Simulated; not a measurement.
# Magnesium, beta-Sn type under BLYP: ground state and equation of state, part 2 of 2

The plan for magnesium in the beta-Sn type structure: relax it, solve it on a dense k-mesh, then scale the cell to 7 volumes from 88 to 112 % of the relaxed one and try a fit of the equation of state. Spin polarisation is left out. The k-meshes are 12×12×8 for the relaxation; 21×21×10 for the dense run; 14×14×7 for the volumes.

DFT, BLYP, plane waves (420 eV) with PAW, scalar-relativistic.

## Step 3: Single point on a dense mesh

The input, input.yaml:

```yaml
crystal:
  lattice:
    - [-2.1699193597, 1.78712215, 1.5902901341]
    - [1.78712215, -2.1699193597, 1.5902901341]
    - [4.0049063901, 4.0049063901, -2.2913839248]
  atoms:
    - { symbol: Mg, position: [0.9584308932, 0.0415691068, 1.0] }
    - { symbol: Mg, position: [0.7915691068, 0.2084308932, 0.5] }
hamiltonian:
  xc: blyp
  pseudopotentials:
    kind: paw
    paw:
      Mg: "pseudopotentials/Mg.paw"
basis:
  ecutwfc: 420
  fft_grid_basis: typed
kpoints:
  mp_grid: { grid: [21, 21, 10], shift: [0, 0, 0] }
magnetization:
  spin_polarized: false
scf:
  occupations: { method: fermi_dirac, width: 0.1 }
output:
  write_density: true
  write_potential: true
  elf: true
  volumetric_format: npy
```

The log of the run, shortened:

```text
Warning: RAYON_NUM_THREADS=2 ignored (pool sized by the plan → 2); use --threads N
[...]
Pseudopotentials: kind: paw
Pseudopotential: Mg, paw, valence charge 10, recommended cutoff 420 eV (normal), <dir>
Functional definition: BLYP
[...]
Crystal: 2 atoms, lattice volume = 46.934 Å³
Basis set: ecut = 420 eV, 941 PW (Γ), exchange–correlation on 48×48×90 points (8 copies of the dense FFT grid, shifted against one another)
Bands: 14, of which v1, the nominal top of the filled ones, is band 10 counted from 1 (9 counted from 0)
Symmetry: 4 space group operations
Space group: C2/c (ITA 15), of the structure as read, at distance tolerance 3.6e-5 Å
k-points: 1166 of 4410
[...]
SCF iter   1: F=—  HF=-3853.543003 eV  |F-HF|=—  |Δ(HF+E_count)|=         —  Δρ=2.97e-3  dr2=5.41e-3  ethr=1.77e-3  ⟨swp⟩=5.0  Hψ=83541  notcnv=0
[...]
SCF iter   6: F=-3853.543634 eV  HF=-3853.543634 eV  |F-HF|=9.26e-9  |Δ(HF+E_count)|=   1.27e-6  Δρ=3.57e-6  dr2=3.82e-9  ethr=5.00e-10  ⟨swp⟩=1.0  Hψ=49456  notcnv=0
[...]
SCF converged after 6 iterations
Free energy (F): -3853.543634 eV
[...]
E sigma→0 (E₀):  -3853.530058 eV
Entropy (-TS):   -0.027152 eV (-13.576 meV/atom)
Fermi energy:    5.918056 eV
[...]
--- Band table (eV; the first three rows and the last of 1166) ---
  k-point 0: bands = ["-70.3558", "-70.3530", "-37.3207", "-37.2952", "-37.2950", "-37.2909", "-37.2905", "-37.2903", "-0.9205", "4.3805", "4.6678", "16.5163", "16.5428", "16.5804"]
[...]
```

Wall time 6 s (2 threads of AMD EPYC 9R45 (Zen 5), shared host); peak memory 0.86 GiB.

The maps below are laid out on this run's own conventional cell (a, b, c = 3.226, 5.596, 5.199 Å).

Density in a lattice plane of the grid's cell (edges 5.60 and 5.20 Å, at 0.500 of the third edge), which holds Mg.

Values in e/Å³, 12 rows by 12 columns:
```
 0.09  0.08  0.08  0.09  0.22  5.28  5.37  0.29  0.10  0.10  0.10  0.10
 0.08  0.07  0.07  0.08  0.10  0.18  0.18  0.11  0.10  0.10  0.10  0.09
 0.08  0.06  0.06  0.08  0.09  0.10  0.10  0.10  0.10  0.10  0.10  0.09
 0.08  0.07  0.07  0.08  0.09  0.10  0.10  0.10  0.11  0.19  0.19  0.10
 0.09  0.08  0.08  0.09  0.10  0.10  0.10  0.11  0.23  5.30  5.34  0.29
 0.09  0.08  0.08  0.09  0.10  0.10  0.10  0.11  0.59 20.74 21.07  0.91
 0.09  0.08  0.08  0.09  0.10  0.10  0.10  0.11  0.23  5.30  5.34  0.29
 0.08  0.07  0.07  0.08  0.09  0.10  0.10  0.10  0.11  0.19  0.19  0.10
 0.08  0.06  0.06  0.08  0.09  0.10  0.10  0.10  0.10  0.10  0.10  0.09
 0.08  0.07  0.07  0.08  0.10  0.18  0.18  0.11  0.10  0.10  0.10  0.09
 0.09  0.08  0.08  0.09  0.22  5.28  5.37  0.29  0.10  0.10  0.10  0.10
 0.09  0.08  0.08  0.10  0.60 20.74 21.19  0.92  0.11  0.10  0.10  0.10
```
Columns run along the first of these edges and rows up along the second, over one cell in 12 and 12 even steps from the bottom left corner. Atoms in the plane (fractional): Mg at (0.46, 0.00), Mg at (0.79, 0.50).

ELF in the same plane.

Values, 12 rows by 12 columns:
```
0.51 0.43 0.42 0.25 0.10 0.40 0.40 0.11 0.37 0.65 0.66 0.61
0.46 0.36 0.36 0.39 0.14 0.08 0.07 0.18 0.55 0.62 0.62 0.57
0.43 0.33 0.33 0.43 0.50 0.45 0.45 0.55 0.55 0.45 0.45 0.50
0.39 0.36 0.36 0.46 0.57 0.62 0.62 0.54 0.16 0.08 0.08 0.15
0.26 0.42 0.43 0.51 0.61 0.66 0.65 0.36 0.10 0.40 0.41 0.11
0.17 0.45 0.46 0.53 0.62 0.67 0.67 0.26 0.23 0.29 0.28 0.24
0.26 0.42 0.43 0.51 0.61 0.66 0.65 0.36 0.10 0.40 0.41 0.11
0.39 0.36 0.36 0.46 0.57 0.62 0.62 0.54 0.16 0.08 0.08 0.15
0.43 0.33 0.33 0.43 0.50 0.45 0.45 0.55 0.55 0.45 0.45 0.50
0.46 0.36 0.36 0.39 0.14 0.08 0.07 0.18 0.55 0.62 0.62 0.57
0.51 0.43 0.42 0.25 0.10 0.40 0.40 0.11 0.37 0.65 0.66 0.61
0.53 0.46 0.45 0.19 0.23 0.29 0.28 0.24 0.25 0.67 0.67 0.62
```
Columns run along the first of these edges and rows up along the second, over one cell in 12 and 12 even steps from the bottom left corner. Atoms in the plane (fractional): Mg at (0.46, 0.00), Mg at (0.79, 0.50).

Both are smooth fields of the valence electrons: close to the nuclei they are not physical.

Maxima of ELF outside the ion cores: 0.68 between the atoms, 1.8 Å from Mg.

## Step 4: At 88 % of the relaxed volume

The input, input.yaml:

```yaml
crystal:
  lattice:
    - [-2.0793989417, 1.7125705113, 1.5239495454]
    - [1.7125705113, -2.0793989417, 1.5239495454]
    - [3.8378376006, 3.8378376006, -2.1957964875]
  atoms:
    - { symbol: Mg, position: [0.9584308932, 0.0415691068, 1.0] }
    - { symbol: Mg, position: [0.7915691068, 0.2084308932, 0.5] }
hamiltonian:
  xc: blyp
  pseudopotentials:
    kind: paw
    paw:
      Mg: "pseudopotentials/Mg.paw"
basis:
  ecutwfc: 420
  fft_grid_basis: typed
kpoints:
  mp_grid: { grid: [14, 14, 7], shift: [0, 0, 0] }
magnetization:
  spin_polarized: false
scf:
  occupations: { method: fermi_dirac, width: 0.1 }
  lower_state_search: "off"
output:
  stress: true
```

The log of the run, shortened:

```text
Warning: RAYON_NUM_THREADS=2 ignored (pool sized by the plan → 2); use --threads N
[...]
[... 3 set-up lines as earlier in the session ...]
[...]
Crystal: 2 atoms, lattice volume = 41.302 Å³
Basis set: ecut = 420 eV, 785 PW (Γ), exchange–correlation on 48×48×80 points (8 copies of the dense FFT grid, shifted against one another)
Bands: 14, of which v1, the nominal top of the filled ones, is band 10 counted from 1 (9 counted from 0)
[... 1 set-up line as earlier in the session ...]
Space group: C2/c (ITA 15), of the structure as read, at distance tolerance 3.5e-5 Å
k-points: 372 of 1372
[...]
SCF iter   1: F=—  HF=-3853.461383 eV  |F-HF|=—  |Δ(HF+E_count)|=         —  Δρ=2.78e-3  dr2=3.45e-3  ethr=1.77e-3  ⟨swp⟩=5.0  Hψ=26567  notcnv=0
[...]
SCF iter   6: F=-3853.461496 eV  HF=-3853.461496 eV  |F-HF|=6.72e-10  |Δ(HF+E_count)|=   9.03e-9  Δρ=1.71e-6  dr2=4.47e-10  ethr=2.26e-11  ⟨swp⟩=1.8  Hψ=16311  notcnv=0
[...]
SCF converged after 6 iterations
Free energy (F): -3853.461496 eV
[...]
E sigma→0 (E₀):  -3853.449789 eV
Entropy (-TS):   -0.023415 eV (-11.708 meV/atom)
Fermi energy:    7.023911 eV
[...]
--- Stress (GPa, compression-positive) ---
        5.403440       0.438236       0.049943
        0.438236       5.403440       0.049943
        0.049943       0.049943       5.027183
  P = ⅓ Tr σ = 5.2780 GPa (52.780 kbar)
```

It took 1.6 s on 2 threads of AMD EPYC 9R45 (Zen 5), shared host; peak memory 0.49 GiB.

## Step 5: At 92 % of the relaxed volume

input.yaml, as its differences from that of step 4:

```diff
@@ -2,5 +2,5 @@
   lattice:
-    - [-2.0793989417, 1.7125705113, 1.5239495454]
-    - [1.7125705113, -2.0793989417, 1.5239495454]
-    - [3.8378376006, 3.8378376006, -2.1957964875]
+    - [-2.110439323, 1.7381350341, 1.5466984149]
+    - [1.7381350341, -2.110439323, 1.5466984149]
+    - [3.8951272051, 3.8951272051, -2.2285744019]
   atoms:
@@ -26 +26,5 @@
   stress: true
+  write_density: true
+  write_potential: true
+  elf: true
+  volumetric_format: npy
```

The log of the run, shortened:

```text
Warning: RAYON_NUM_THREADS=2 ignored (pool sized by the plan → 2); use --threads N
[...]
[... 3 set-up lines as earlier in the session ...]
[...]
Crystal: 2 atoms, lattice volume = 43.179 Å³
Basis set: ecut = 420 eV, 841 PW (Γ), exchange–correlation on 48×48×80 points (8 copies of the dense FFT grid, shifted against one another)
Bands: 14, of which v1, the nominal top of the filled ones, is band 10 counted from 1 (9 counted from 0)
[... 2 set-up lines as earlier in the session ...]
k-points: 372 of 1372
[...]
SCF iter   1: F=—  HF=-3853.510054 eV  |F-HF|=—  |Δ(HF+E_count)|=         —  Δρ=2.85e-3  dr2=4.10e-3  ethr=1.77e-3  ⟨swp⟩=5.0  Hψ=26604  notcnv=0
[...]
SCF iter   6: F=-3853.510331 eV  HF=-3853.510331 eV  |F-HF|=5.11e-9  |Δ(HF+E_count)|=   1.92e-7  Δρ=5.32e-6  dr2=5.50e-9  ethr=5.00e-10  ⟨swp⟩=8.0  Hψ=34530  notcnv=0
[...]
SCF converged after 6 iterations
Free energy (F): -3853.510331 eV
[...]
E sigma→0 (E₀):  -3853.498130 eV
Entropy (-TS):   -0.024403 eV (-12.202 meV/atom)
Fermi energy:    6.626694 eV
[...]
--- Stress (GPa, compression-positive) ---
        3.251891       0.406647       0.051569
        0.406647       3.251891       0.051569
        0.051569       0.051569       2.898070
  P = ⅓ Tr σ = 3.1340 GPa (31.340 kbar)
--- Band table (eV; the first three rows and the last of 372) ---
  k-point 0: bands = ["-69.5526", "-69.5484", "-36.5218", "-36.4872", "-36.4868", "-36.4808", "-36.4805", "-36.4803", "-0.5818", "4.9404", "5.3828", "17.7587", "17.7922", "17.8781"]
[...]
```

It took 2.4 s on 2 threads of AMD EPYC 9R45 (Zen 5), shared host; peak memory 0.51 GiB.

## Step 6: At 96 % of the relaxed volume

input.yaml, as its differences from that of step 5:

```diff
@@ -2,5 +2,5 @@
   lattice:
-    - [-2.110439323, 1.7381350341, 1.5466984149]
-    - [1.7381350341, -2.110439323, 1.5466984149]
-    - [3.8951272051, 3.8951272051, -2.2285744019]
+    - [-2.1405925301, 1.7629688898, 1.5687970922]
+    - [1.7629688898, -2.1405925301, 1.5687970922]
+    - [3.9507793983, 3.9507793983, -2.260415481]
   atoms:
@@ -26,5 +26 @@
   stress: true
-  write_density: true
-  write_potential: true
-  elf: true
-  volumetric_format: npy
```

The log of the run, shortened:

```text
Warning: RAYON_NUM_THREADS=2 ignored (pool sized by the plan → 2); use --threads N
[...]
[... 3 set-up lines as earlier in the session ...]
[...]
Crystal: 2 atoms, lattice volume = 45.056 Å³
Basis set: ecut = 420 eV, 877 PW (Γ), exchange–correlation on 48×48×90 points (8 copies of the dense FFT grid, shifted against one another)
Bands: 14, of which v1, the nominal top of the filled ones, is band 10 counted from 1 (9 counted from 0)
[... 2 set-up lines as earlier in the session ...]
k-points: 372 of 1372
[...]
SCF iter   1: F=—  HF=-3853.536121 eV  |F-HF|=—  |Δ(HF+E_count)|=         —  Δρ=2.90e-3  dr2=4.71e-3  ethr=1.77e-3  ⟨swp⟩=5.0  Hψ=26631  notcnv=0
[...]
SCF iter   6: F=-3853.536557 eV  HF=-3853.536557 eV  |F-HF|=6.86e-9  |Δ(HF+E_count)|=   8.32e-7  Δρ=2.76e-6  dr2=2.60e-9  ethr=5.00e-10  ⟨swp⟩=3.0  Hψ=20150  notcnv=0
[...]
SCF converged after 6 iterations
Free energy (F): -3853.536557 eV
[...]
E sigma→0 (E₀):  -3853.523867 eV
Entropy (-TS):   -0.025379 eV (-12.689 meV/atom)
Fermi energy:    6.261051 eV
[...]
--- Stress (GPa, compression-positive) ---
        1.515096       0.378475       0.052708
        0.378475       1.515096       0.052708
        0.052708       0.052708       1.182435
  P = ⅓ Tr σ = 1.4042 GPa (14.042 kbar)
```

It took 1.7 s on 2 threads of AMD EPYC 9R45 (Zen 5), shared host; peak memory 0.51 GiB.

## Step 7: At 100 % of the relaxed volume

input.yaml, as its differences from that of step 6:

```diff
@@ -2,5 +2,5 @@
   lattice:
-    - [-2.1405925301, 1.7629688898, 1.5687970922]
-    - [1.7629688898, -2.1405925301, 1.5687970922]
-    - [3.9507793983, 3.9507793983, -2.260415481]
+    - [-2.1699193597, 1.78712215, 1.5902901341]
+    - [1.78712215, -2.1699193597, 1.5902901341]
+    - [4.0049063901, 4.0049063901, -2.2913839248]
   atoms:
```

The log of the run, shortened:

```text
Warning: RAYON_NUM_THREADS=2 ignored (pool sized by the plan → 2); use --threads N
[...]
[... 3 set-up lines as earlier in the session ...]
[...]
Crystal: 2 atoms, lattice volume = 46.934 Å³
Basis set: ecut = 420 eV, 941 PW (Γ), exchange–correlation on 48×48×90 points (8 copies of the dense FFT grid, shifted against one another)
Bands: 14, of which v1, the nominal top of the filled ones, is band 10 counted from 1 (9 counted from 0)
[... 2 set-up lines as earlier in the session ...]
k-points: 372 of 1372
[...]
SCF iter   1: F=—  HF=-3853.543941 eV  |F-HF|=—  |Δ(HF+E_count)|=         —  Δρ=2.96e-3  dr2=5.36e-3  ethr=1.77e-3  ⟨swp⟩=5.0  Hψ=26673  notcnv=0
[...]
SCF iter   6: F=-3853.544549 eV  HF=-3853.544549 eV  |F-HF|=8.32e-9  |Δ(HF+E_count)|=   1.43e-6  Δρ=3.72e-6  dr2=3.84e-9  ethr=5.00e-10  ⟨swp⟩=3.0  Hψ=20203  notcnv=0
[...]
SCF converged after 6 iterations
Free energy (F): -3853.544549 eV
[...]
E sigma→0 (E₀):  -3853.531377 eV
Entropy (-TS):   -0.026343 eV (-13.171 meV/atom)
Fermi energy:    5.923332 eV
[...]
--- Stress (GPa, compression-positive) ---
        0.114118       0.352080       0.053217
        0.352080       0.114118       0.053217
        0.053217       0.053217      -0.197974
  P = ⅓ Tr σ = 0.0101 GPa (0.101 kbar)
```

Wall time 1.7 s (2 threads of AMD EPYC 9R45 (Zen 5), shared host); peak memory 0.51 GiB.

## Step 8: At 104 % of the relaxed volume

input.yaml, as its differences from that of step 7:

```diff
@@ -2,5 +2,5 @@
   lattice:
-    - [-2.1699193597, 1.78712215, 1.5902901341]
-    - [1.78712215, -2.1699193597, 1.5902901341]
-    - [4.0049063901, 4.0049063901, -2.2913839248]
+    - [-2.1984742048, 1.810639612, 1.6112174042]
+    - [1.810639612, -2.1984742048, 1.6112174042]
+    - [4.0576085705, 4.0576085705, -2.3215371712]
   atoms:
```

The log of the run, shortened:

```text
Warning: RAYON_NUM_THREADS=2 ignored (pool sized by the plan → 2); use --threads N
[...]
[... 3 set-up lines as earlier in the session ...]
[...]
Crystal: 2 atoms, lattice volume = 48.811 Å³
Basis set: ecut = 420 eV, 971 PW (Γ), exchange–correlation on 48×48×90 points (8 copies of the dense FFT grid, shifted against one another)
Bands: 14, of which v1, the nominal top of the filled ones, is band 10 counted from 1 (9 counted from 0)
[... 1 set-up line as earlier in the session ...]
Space group: C2/c (ITA 15), of the structure as read, at distance tolerance 3.7e-5 Å
k-points: 372 of 1372
[...]
SCF iter   1: F=—  HF=-3853.537033 eV  |F-HF|=—  |Δ(HF+E_count)|=         —  Δρ=3.01e-3  dr2=6.06e-3  ethr=1.77e-3  ⟨swp⟩=5.0  Hψ=26707  notcnv=0
[...]
SCF iter   6: F=-3853.537863 eV  HF=-3853.537863 eV  |F-HF|=3.28e-9  |Δ(HF+E_count)|=   1.47e-6  Δρ=1.94e-6  dr2=1.07e-9  ethr=5.00e-10  ⟨swp⟩=3.0  Hψ=20194  notcnv=0
[...]
SCF converged after 6 iterations
Free energy (F): -3853.537863 eV
[...]
E sigma→0 (E₀):  -3853.524214 eV
Entropy (-TS):   -0.027300 eV (-13.650 meV/atom)
Fermi energy:    5.610442 eV
[...]
--- Stress (GPa, compression-positive) ---
       -1.012754       0.326452       0.053082
        0.326452      -1.012754       0.053082
        0.053082       0.053082      -1.304684
  P = ⅓ Tr σ = -1.1101 GPa (-11.101 kbar)
```

Run time: 1.8 s. Hardware: 2 threads of AMD EPYC 9R45 (Zen 5), shared host; peak memory 0.52 GiB.

## Step 9: At 108 % of the relaxed volume

input.yaml, as its differences from that of step 8:

```diff
@@ -2,5 +2,5 @@
   lattice:
-    - [-2.1984742048, 1.810639612, 1.6112174042]
-    - [1.810639612, -2.1984742048, 1.6112174042]
-    - [4.0576085705, 4.0576085705, -2.3215371712]
+    - [-2.2263059468, 1.8335615341, 1.6316147265]
+    - [1.8335615341, -2.2263059468, 1.6316147265]
+    - [4.1089761574, 4.1089761574, -2.3509268377]
   atoms:
```

The log of the run, shortened:

```text
Warning: RAYON_NUM_THREADS=2 ignored (pool sized by the plan → 2); use --threads N
[...]
[... 3 set-up lines as earlier in the session ...]
[...]
Crystal: 2 atoms, lattice volume = 50.688 Å³
Basis set: ecut = 420 eV, 989 PW (Γ), exchange–correlation on 48×48×90 points (8 copies of the dense FFT grid, shifted against one another)
Bands: 14, of which v1, the nominal top of the filled ones, is band 10 counted from 1 (9 counted from 0)
[... 2 set-up lines as earlier in the session ...]
k-points: 372 of 1372
[...]
SCF iter   1: F=—  HF=-3853.518367 eV  |F-HF|=—  |Δ(HF+E_count)|=         —  Δρ=3.07e-3  dr2=6.82e-3  ethr=1.77e-3  ⟨swp⟩=5.1  Hψ=26789  notcnv=0
[...]
SCF iter   7: F=-3853.519410 eV  HF=-3853.519410 eV  |F-HF|=1.16e-9  |Δ(HF+E_count)|=   1.14e-7  Δρ=1.83e-6  dr2=5.42e-10  ethr=4.22e-10  ⟨swp⟩=4.0  Hψ=15007  notcnv=0
[...]
SCF converged after 7 iterations
Free energy (F): -3853.519410 eV
[...]
E sigma→0 (E₀):  -3853.505283 eV
Entropy (-TS):   -0.028254 eV (-14.127 meV/atom)
Fermi energy:    5.319654 eV
[...]
--- Stress (GPa, compression-positive) ---
       -1.914864       0.301121       0.052395
        0.301121      -1.914864       0.052395
        0.052395       0.052395      -2.187110
  P = ⅓ Tr σ = -2.0056 GPa (-20.056 kbar)
```

Run time: 2 s. Hardware: 2 threads of AMD EPYC 9R45 (Zen 5), shared host; peak memory 0.53 GiB.

## Step 10: At 112 % of the relaxed volume

input.yaml, as its differences from that of step 9:

```diff
@@ -2,5 +2,5 @@
   lattice:
-    - [-2.2263059468, 1.8335615341, 1.6316147265]
-    - [1.8335615341, -2.2263059468, 1.6316147265]
-    - [4.1089761574, 4.1089761574, -2.3509268377]
+    - [-2.2534586953, 1.8559242446, 1.6515144283]
+    - [1.8559242446, -2.2534586953, 1.6515144283]
+    - [4.1590905618, 4.1590905618, -2.379599503]
   atoms:
```

The log of the run, shortened:

```text
Warning: RAYON_NUM_THREADS=2 ignored (pool sized by the plan → 2); use --threads N
[...]
[... 3 set-up lines as earlier in the session ...]
[...]
Crystal: 2 atoms, lattice volume = 52.566 Å³
Basis set: ecut = 420 eV, 1039 PW (Γ), exchange–correlation on 48×48×90 points (8 copies of the dense FFT grid, shifted against one another)
Bands: 14, of which v1, the nominal top of the filled ones, is band 10 counted from 1 (9 counted from 0)
[... 2 set-up lines as earlier in the session ...]
k-points: 372 of 1372
[...]
SCF iter   1: F=—  HF=-3853.490354 eV  |F-HF|=—  |Δ(HF+E_count)|=         —  Δρ=3.13e-3  dr2=7.60e-3  ethr=1.77e-3  ⟨swp⟩=5.1  Hψ=26882  notcnv=0
[...]
SCF iter   7: F=-3853.491584 eV  HF=-3853.491584 eV  |F-HF|=2.87e-8  |Δ(HF+E_count)|=   1.34e-6  Δρ=8.81e-6  dr2=1.23e-8  ethr=5.00e-10  ⟨swp⟩=3.0  Hψ=21707  notcnv=0
[...]
SCF converged after 7 iterations
Free energy (F): -3853.491584 eV
[...]
E sigma→0 (E₀):  -3853.476979 eV
Entropy (-TS):   -0.029211 eV (-14.606 meV/atom)
Fermi energy:    5.048608 eV
[...]
--- Stress (GPa, compression-positive) ---
       -2.631277       0.275977       0.051293
        0.275977      -2.631277       0.051293
        0.051293       0.051293      -2.884523
  P = ⅓ Tr σ = -2.7157 GPa (-27.157 kbar)
```

Run time: 2 s. Hardware: 2 threads of AMD EPYC 9R45 (Zen 5), shared host; peak memory 0.54 GiB.

## Step 11: Fitting the volumes

All volumes keep the relaxed shape and fractional coordinates.

```
V (Å³/atom)  E − E₀ (meV/atom)  P from the stress (GPa)  P from the fit (GPa)
     20.651               40.8                     5.28                  5.25
     21.589               16.6                     3.13                  3.09
     22.528                3.7                     1.40                  1.36
     23.467                0.0                     0.01                 -0.03
     24.405                3.6                    -1.11                 -1.15
     25.344               13.0                    -2.01                 -2.05
     26.283               27.2                    -2.72                 -2.77
```

A third-order Birch-Murnaghan fit gives V₀ = 23.444 Å³/atom, B₀ = 31 GPa and B₀′ = 4.4; it misses no point by more than 0.02 meV/atom.

## Step 12: Results

What follows sums up all 2 parts.

```
                      quantity                                              value
space group (spins left aside)                                      C2/c (No. 15)
             conventional cell  a = 3.226 Å, b = 5.596 Å, c = 5.199 Å, β = 90.19°
                        volume                                     23.467 Å³/atom
             shortest distance                                            3.194 Å
               gap on the mesh                       none (levels filled in part)
               relative to hcp                                        -1 meV/atom
 highest ELF outside the cores                 0.68, 1.82 Å from the nearest atom
                   V₀, B₀, B₀′                        23.444 Å³/atom, 31 GPa, 4.4
```

In words: The relaxation shrank the cell by 3.8 % in volume. The cell has left its prototype: it ends as hcp. What follows belongs to that structure, not to the type named at the start. The mesh has less symmetry than the lattice, which may have let the distortion in. It lies 1 meV/atom below the element's reference form at the same level (hcp, from a run of its own), within what mesh and smearing can decide. No gap shows: it is a metal or semimetal at this level. The fitted modulus is 31 GPa; letting shape and positions relax at each volume could only lower it.
